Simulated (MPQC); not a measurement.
**F3HSi (SMILES F[SiH](F)F): MP2/pcseg-1**

What is the energy difference between two shapes of F3HSi at MP2/pcseg-1? 

The calculation is run with MPQC 2.3.1.

## (1) The molecule

F3HSi: 5 atoms, total charge 0, spin state singlet. SMILES: `F[SiH](F)F`. The shape is that of a PBE0-D4/def2-TZVP optimisation.

Bond lengths: F1–Si2 1.573 Å, Si2–F3 1.573 Å, Si2–F4 1.573 Å, Si2–H5 1.461 Å. Angles: F1–Si2–F3 108.3°, F1–Si2–F4 108.3°, F3–Si2–F4 108.3°, F1–Si2–H5 110.7°, F3–Si2–H5 110.7°, F4–Si2–H5 110.7°.

## (2) Energy and gradient at MP2/pcseg-1

Contents of mol.in:

```
% F3HSi
molecule<Molecule>: (
  symmetry = c1
  unit = angstrom
  { atoms geometry } = {
    F  [ -0.447100    -0.082200     1.491300 ]
    Si [ 0.040700     0.001700    -0.001800 ]
    F  [ -0.597100     1.281400    -0.657200 ]
    F  [ -0.495900    -1.263300    -0.767200 ]
    H  [ 1.499400     0.062400    -0.065100 ]
  }
)
basis<GaussianBasisSet>: (
  name = "pcseg-1"
  molecule = $:molecule
  basisdir = "."
  puream = yes
)
mpqc: (
  checkpoint = no
  savestate = no
  restart = no
  do_energy = yes
  do_gradient = yes
  optimize = no
  mole<MBPT2>: (
    molecule = $:molecule
    basis = $:basis
    memory = 1000000000
    method = mp
    nfzc = 0
    reference<CLHF>: (
      molecule = $:molecule
      basis = $:basis
      total_charge = 0
      memory = 1000000000
      print_evals = yes
      maxiter = 80
      guess_wavefunction<CLHF>: (
        molecule = $:molecule
        total_charge = 0
        memory = 1000000000
        value_accuracy = 1e-3
        basis<GaussianBasisSet>: (
          name = "STO-3G"
          molecule = $:molecule
        )
      )
    )
  )
)
```

The basis set pcseg-1 is read from a file made from the Basis Set Exchange's data (not shown).

Started as:

```bash
$ mpqc mol.in > mol.out
```

Output:

```text
MPQC: Massively Parallel Quantum Chemistry
                                   Version 2.3.1

  Using IntegralV3 by default for molecular integrals evaluation

      CLSCF::init: total charge = 0

      docc = [ 21 ]
      nbasis = 25

  CLSCF::init: total charge = 0

  docc = [ 21 ]
  nbasis = 65

  Molecular formula HF3Si

  MPQC options:
    matrixkit     = <ReplSCMatrixKit>
    restart       = no
    checkpoint    = no
    savestate     = no
    do_energy     = yes
    do_gradient   = yes
    optimize      = no
    write_pdb     = no
    print_mole    = yes
    print_timings = yes
  Using symmetric orthogonalization.
  n(basis):            65
  Maximum orthogonalization residual = 3.63285
  Minimum orthogonalization residual = 0.0304184

[... 24 lines left out ...]
      nuclear repulsion energy =  188.4078640497
[... 12 lines left out ...]
      iter     3 energy = -580.3533991129 delta = 3.16592e-02
[... 6 lines left out ...]
      total scf energy = -580.3563670955
[... 9 lines left out ...]
  iter     3 energy = -587.8909022549 delta = 1.53333e-02
[... 2 lines left out ...]
  iter     6 energy = -587.9098875605 delta = 4.47889e-04
[... 2 lines left out ...]
  iter     9 energy = -587.9098889831 delta = 1.20118e-06
[... 2 lines left out ...]
  iter    12 energy = -587.9098889832 delta = 3.42892e-08
[... 96 lines left out ...]
  Gradient of the MolecularEnergy:
[... 122 lines left out ...]
  input:                                0.01  0.01
```

Run time: 13 s. Hardware: 1 thread of Intel Xeon Platinum 8375C at 2.90GHz (Ice Lake), shared host; peak memory 0.38 GiB.

## (3) The distorted shape at the same level

Contents of input.in:

```
% emacs should use -*- KeyVal -*- mode
molecule<Molecule>: (
  symmetry = c1
  unit = angstrom
  { atoms geometry } = {
    F  [ -0.421961      -0.054106       1.452652 ]
    Si [ 0.142336       0.111790       0.007489 ]
    F  [ -0.611558       1.218771      -0.668741 ]
    F  [ -0.422841      -1.200202      -0.826435 ]
    H  [ 1.530110       0.100984      -0.081115 ]
  }
)
basis<GaussianBasisSet>: (
  name = "pcseg-1"
  molecule = $:molecule
  basisdir = "."
  puream = yes
)
mpqc: (
  checkpoint = no
  savestate = no
  restart = no
  do_energy = yes
  do_gradient = yes
  optimize = no
  mole<MBPT2>: (
    molecule = $:molecule
    basis = $:basis
    memory = 1000000000
    method = mp
    nfzc = 0
    reference<CLHF>: (
      molecule = $:molecule
      basis = $:basis
      total_charge = 0
      memory = 1000000000
      print_evals = yes
      maxiter = 80
      guess_wavefunction<CLHF>: (
        molecule = $:molecule
        total_charge = 0
        memory = 1000000000
        value_accuracy = 1e-3
        basis<GaussianBasisSet>: (
          name = "STO-3G"
          molecule = $:molecule
        )
      )
    )
  )
)
```

The basis set pcseg-1 is read from a file made from the Basis Set Exchange's data (not shown).

Started as:

```bash
$ mpqc -o input.out input.in
```

Output:

```text
MPQC: Massively Parallel Quantum Chemistry
                                   Version 2.3.1

  Using IntegralV3 by default for molecular integrals evaluation

      CLSCF::init: total charge = 0

      docc = [ 21 ]
      nbasis = 25

  CLSCF::init: total charge = 0

  docc = [ 21 ]
  nbasis = 65

  Molecular formula HF3Si

  MPQC options:
    matrixkit     = <ReplSCMatrixKit>
    restart       = no
    checkpoint    = no
    savestate     = no
    do_energy     = yes
    do_gradient   = yes
    optimize      = no
    write_pdb     = no
    print_mole    = yes
    print_timings = yes
  Using symmetric orthogonalization.
  n(basis):            65
  Maximum orthogonalization residual = 3.67675
  Minimum orthogonalization residual = 0.0277795

[... 16 lines left out ...]
  nuclear repulsion energy =  190.2812011046
[... 19 lines left out ...]
      iter     2 energy = -580.2795178980 delta = 1.03434e-01
[... 2 lines left out ...]
      iter     5 energy = -580.3423605275 delta = 1.28588e-03
[... 13 lines left out ...]
  iter     2 energy = -587.6907755087 delta = 3.67640e-02
[... 2 lines left out ...]
  iter     5 energy = -587.8956778735 delta = 1.24539e-03
[... 2 lines left out ...]
  iter     8 energy = -587.8958196204 delta = 2.72328e-05
[... 2 lines left out ...]
  iter    11 energy = -587.8958196336 delta = 3.38015e-07
[... 2 lines left out ...]
  iter    14 energy = -587.8958196336 delta = 1.32379e-08
[... 98 lines left out ...]
  Gradient of the MolecularEnergy:
[... 122 lines left out ...]
  input:                                0.01  0.01
```

Wall time 15 s (1 thread of Intel Xeon Platinum 8375C at 2.90GHz (Ice Lake), shared host); peak memory 0.43 GiB.

## (4) Results

At MP2/pcseg-1:

| quantity | value |
| --- | --- |
| first shape: total energy | -588.56859 Eh |
| first shape: HOMO energy (Hartree–Fock orbitals) | -15.55 eV |
| first shape: LUMO energy (Hartree–Fock orbitals) | 4.14 eV |
| first shape: HOMO–LUMO gap (Hartree–Fock orbitals) | 19.69 eV |
| first shape: correlation energy | -658.7 mEh |
| first shape: largest force on an atom | 1.770 eV/Å |
| distorted shape: total energy | -588.55304 Eh |
| distorted shape: HOMO energy (Hartree–Fock orbitals) | -16.16 eV |
| distorted shape: LUMO energy (Hartree–Fock orbitals) | 3.62 eV |
| distorted shape: HOMO–LUMO gap (Hartree–Fock orbitals) | 19.78 eV |
| distorted shape: correlation energy | -657.2 mEh |
| distorted shape: largest force on an atom | 5.473 eV/Å |
| energy change with the atoms displaced | 0.423 eV |

**Reading.** With the atoms displaced the energy rises by 0.42 eV (9.8 kcal/mol). The first shape isn't relaxed at this level, so the change isn't measured from a minimum. The largest force (first shape) is 1.77 eV/Å: the shape isn't a stationary point for this species at this level.
